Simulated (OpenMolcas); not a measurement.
# singlet Si2NH5F+: levels of theory compared

We compute a comparison of 6 runs (HF/STO-3G, HF/3-21G, B3LYP/6-31G*, M06-L/6-31G*, PBE/6-31G*, PBE0/6-31G*) of singlet Si2NH5F+. 

The calculation is run with OpenMolcas 26.06.

### Step 1. The molecule

Si2NH5F+: 9 atoms, total charge +1, spin state singlet. SMILES of the parent species: `F[SiH2]N[SiH2]`. Geometry: relaxed at PBE0-D4/def2-TZVP. This is one conformer, not always the lowest. That shape belongs to the parent species and isn't relaxed for this state.

Bond lengths: F1–Si2 1.600 Å, Si2–N3 1.712 Å, N3–Si4 1.736 Å, Si2–H5 1.480 Å, Si2–H6 1.477 Å, N3–H7 1.012 Å, Si4–H8 1.489 Å, Si4–H9 1.494 Å. Some angles: F1–Si2–N3 112.4°, Si2–N3–Si4 128.4°, F1–Si2–H5 106.1°, F1–Si2–H6 106.9°, N3–Si2–H5 109.2°, N3–Si2–H6 108.5°, Si2–N3–H7 115.7°, Si4–N3–H7 115.2°, N3–Si4–H8 106.6°, N3–Si4–H9 109.5°.

### Step 2. A single-point energy at HF/STO-3G (run 1)

Input file input.xyz:

```xyz
9

F     -1.778200     1.208900    -1.181800
Si    -0.288000     1.123600    -0.604900
N      0.241500    -0.491400    -0.403000
Si     0.023600    -1.533600     0.967900
H      0.576300     1.799100    -1.598800
H     -0.302800     1.779800     0.718800
H      0.600400    -0.942200    -1.234500
H     -0.246300    -0.650000     2.136200
H      1.261800    -2.340700     1.182700
```

Input file mol.input:

```
* FH5NSi2 Hartree-Fock

&GATEWAY
 BasLib = $CurrDir
 Coord = input.xyz
 Basis = STO-3G
 Group = NoSym

&SEWARD

&SCF
 Charge = 1
 Thresholds = 1e-10 1e-07 1e-07 1e-05
 PrOrbitals = 1 1
```

The basis set STO-3G is read from a file made from the Basis Set Exchange's data (not shown).

Launch:

```bash
export MOLCAS_MEM=1860
pymolcas mol.input > mol.log
```

Log:

```text
--- Start Module: gateway ---
[...]
--- Stop Module: gateway /rc=_RC_ALL_IS_WELL_ ---
--- Start Module: seward ---
[...]
      Basis functions           33
--- Stop Module: seward /rc=_RC_ALL_IS_WELL_ ---
[...]
--- Start Module: scf ---
[...]
       Convergence after  17 Iterations
[...]
::    Total SCF energy                               -725.7186428044
[...]
      Total spin, S                                     0.0000000000
[...]
      Total electronic charge=   48.000000
      Total            charge=    1.000000
[...]
      Dipole Moment (debye):
      Origin of the operator (angstrom)=   -0.3819    0.0453   -0.1779
                   X=  2.3024E+00               Y= -6.2719E+00               Z=  3.3160E+00           Total=  7.4588E+00
      Center of Charge (angstrom)
[...]
--- Stop Module: scf /rc=_RC_ALL_IS_WELL_ ---
[...]
```

Wall time 2.8 s (1 thread of AMD EPYC 7R43 (Zen 3), shared host); peak memory 0.37 GiB.

### Step 3. The energy at HF/3-21G (run 2)

Input file run.inp:

```
&GATEWAY
BASLIB
$CurrDir
COORD
9
angstrom
F       -1.778200       1.208900      -1.181800
Si      -0.288000       1.123600      -0.604900
N        0.241500      -0.491400      -0.403000
Si       0.023600      -1.533600       0.967900
H        0.576300       1.799100      -1.598800
H       -0.302800       1.779800       0.718800
H        0.600400      -0.942200      -1.234500
H       -0.246300      -0.650000       2.136200
H        1.261800      -2.340700       1.182700
BASIS
3-21G
GROUP
NoSym
&SEWARD
&SCF
CHARGE
1
THRESHOLDS
1e-10 1e-07 1e-07 1e-05
PRORBITALS
1 2
```

The basis set 3-21G is read from a file made from the Basis Set Exchange's data (not shown).

Launch:

```bash
export MOLCAS_MEM=1860
pymolcas run.inp > run.log
```

Log:

```text
--- Start Module: gateway ---
[...]
--- Stop Module: gateway /rc=_RC_ALL_IS_WELL_ ---
--- Start Module: seward ---
[...]
      Basis functions           54
--- Stop Module: seward /rc=_RC_ALL_IS_WELL_ ---
[...]
--- Start Module: scf ---
[...]
       Convergence after  17 Iterations
[...]
::    Total SCF energy                               -730.5390693341
[...]
      Total spin, S                                     0.0000000000
[...]
      Total electronic charge=   48.000000
      Total            charge=    1.000000
[...]
      Dipole Moment (debye):
      Origin of the operator (angstrom)=   -0.3819    0.0453   -0.1779
                   X=  3.0683E+00               Y= -7.2510E+00               Z=  3.8231E+00           Total=  8.7526E+00
      Center of Charge (angstrom)
[...]
--- Stop Module: scf /rc=_RC_ALL_IS_WELL_ ---
[...]
```

It took 3.9 s on 1 thread of AMD EPYC 7R43 (Zen 3), shared host; peak memory 0.38 GiB.

### Step 4. A single-point energy at B3LYP/6-31G(d) (spherical functions) (run 3)

Input file test.inp:

```
* FH5NSi2 Kohn-Sham DFT

&GATEWAY
  BASLIB=$CurrDir
  COORD
  9
  angstrom
  F       -1.778200       1.208900      -1.181800
  Si      -0.288000       1.123600      -0.604900
  N        0.241500      -0.491400      -0.403000
  Si       0.023600      -1.533600       0.967900
  H        0.576300       1.799100      -1.598800
  H       -0.302800       1.779800       0.718800
  H        0.600400      -0.942200      -1.234500
  H       -0.246300      -0.650000       2.136200
  H        1.261800      -2.340700       1.182700
  BASIS=6-31Gs
  GROUP=NoSym

&SEWARD
  GRIDINPUT
  Grid=UltraFine
  End of Grid

&SCF
  CHARGE=1
  KSDFT=B3LYP
  THRESHOLDS=1e-10 1e-07 1e-07 1e-05
  PRORBITALS=1 2
```

The basis set 6-31G* is read from a file made from the Basis Set Exchange's data (not shown).

Launch:

```bash
export MOLCAS_MEM=1860
pymolcas test.inp > test.log
```

Log:

```text
--- Start Module: gateway ---
[...]
--- Stop Module: gateway /rc=_RC_ALL_IS_WELL_ ---
--- Start Module: seward ---
[...]
      Basis functions           74
--- Stop Module: seward /rc=_RC_ALL_IS_WELL_ ---
[...]
--- Start Module: scf ---
[...]
       Convergence after  20 Iterations
[...]
::    Total KS-DFT energy                            -736.3453093160
[...]
      Total spin, S                                     0.0000000000
[...]
      Total electronic charge=   48.000000
      Total            charge=    1.000000
[...]
      Dipole Moment (debye):
      Origin of the operator (angstrom)=   -0.3819    0.0453   -0.1779
                   X=  2.9606E+00               Y= -6.1484E+00               Z=  3.1199E+00           Total=  7.5034E+00
      Center of Charge (angstrom)
[...]
--- Stop Module: scf /rc=_RC_ALL_IS_WELL_ ---
[...]
```

Wall time 36 s (1 thread of AMD EPYC 7R43 (Zen 3), shared host); peak memory 0.42 GiB.

Runs 4 to 5 aren't shown in full; the table further down has their settings and results.

### Step 5. The energy at PBE0/6-31G(d) (spherical functions) (run 6)

Input file run.inp:

```
>>> EXPORT MOLCAS_PRINT=2

&gateway
  baslib
  $CurrDir
  coord
  9
  angstrom
  F       -1.778200       1.208900      -1.181800
  Si      -0.288000       1.123600      -0.604900
  N        0.241500      -0.491400      -0.403000
  Si       0.023600      -1.533600       0.967900
  H        0.576300       1.799100      -1.598800
  H       -0.302800       1.779800       0.718800
  H        0.600400      -0.942200      -1.234500
  H       -0.246300      -0.650000       2.136200
  H        1.261800      -2.340700       1.182700
  basis
  6-31Gs
  group
  NoSym

&seward
  gridinput
  Grid=UltraFine
  End of Grid

&scf
  charge
  1
  ksdft
  PBE0
  thresholds
  1e-10 1e-07 1e-07 1e-05
  prorbitals
  1
```

The basis set 6-31G* is read from a file made from the Basis Set Exchange's data (not shown).

Launch:

```bash
export MOLCAS_MEM=1860
pymolcas run.inp > run.log
```

Log:

```text
--- Start Module: gateway ---
[...]
--- Stop Module: gateway /rc=_RC_ALL_IS_WELL_ ---
--- Start Module: seward ---
[...]
      Basis functions           74
--- Stop Module: seward /rc=_RC_ALL_IS_WELL_ ---
[...]
--- Start Module: scf ---
[...]
       Convergence after  19 Iterations
[...]
::    Total KS-DFT energy                            -735.8953825000
[...]
      Total spin, S                                     0.0000000000
[...]
      Total electronic charge=   48.000000
      Total            charge=    1.000000
[...]
      Dipole Moment (debye):
      Origin of the operator (angstrom)=   -0.3819    0.0453   -0.1779
                   X=  2.9719E+00               Y= -6.2350E+00               Z=  3.1978E+00           Total=  7.6113E+00
      Center of Charge (angstrom)
[...]
--- Stop Module: scf /rc=_RC_ALL_IS_WELL_ ---
[...]
```

Wall time 34 s (1 thread of AMD EPYC 7R43 (Zen 3), shared host); peak memory 0.42 GiB.

### Step 6. The series

| run | level | integration grid | energy (Eh) | HOMO energy (eV) | LUMO energy (eV) | HOMO–LUMO gap (eV) | wall time |
| --- | --- | --- | --- | --- | --- | --- | --- |
| 1 | HF/STO-3G | – | -725.718643 | -14.92 | -3.88 | 11.04 | 2.8 s |
| 2 | HF/3-21G | – | -730.539069 | -17.32 | -6.91 | 10.41 | 3.9 s |
| 3 | B3LYP/6-31G* (spherical functions) | UltraFine | -736.345309 | -13.67 | -10.19 | 3.48 | 36 s |
| 4 | M06-L/6-31G* (spherical functions) | UltraFine | -736.287527 | -12.84 | -10.66 | 2.18 | 49 s |
| 5 | PBE/6-31G* (spherical functions) | UltraFine | -735.832977 | -12.46 | -10.72 | 1.74 | 41 s |
| 6 | PBE0/6-31G* (spherical functions) | UltraFine | -735.895382 | -13.89 | -10.00 | 3.89 | 34 s |

### Step 7. Summary of results

| quantity | value |
| --- | --- |
| run 6: total energy | -735.89538 Eh |
| run 6: HOMO energy | -13.89 eV |
| run 6: LUMO energy | -10.00 eV |
| run 6: HOMO–LUMO gap | 3.89 eV |

The HOMO–LUMO gap runs from 1.74 eV (PBE/6-31G*) to 11.04 eV (HF/STO-3G). The two ends differ in method and basis. Totals of different functionals can't be ranked against each other. In run 1 the basis is minimal, so the values are rough. All runs together took 2.8 min, the longest 49 s.
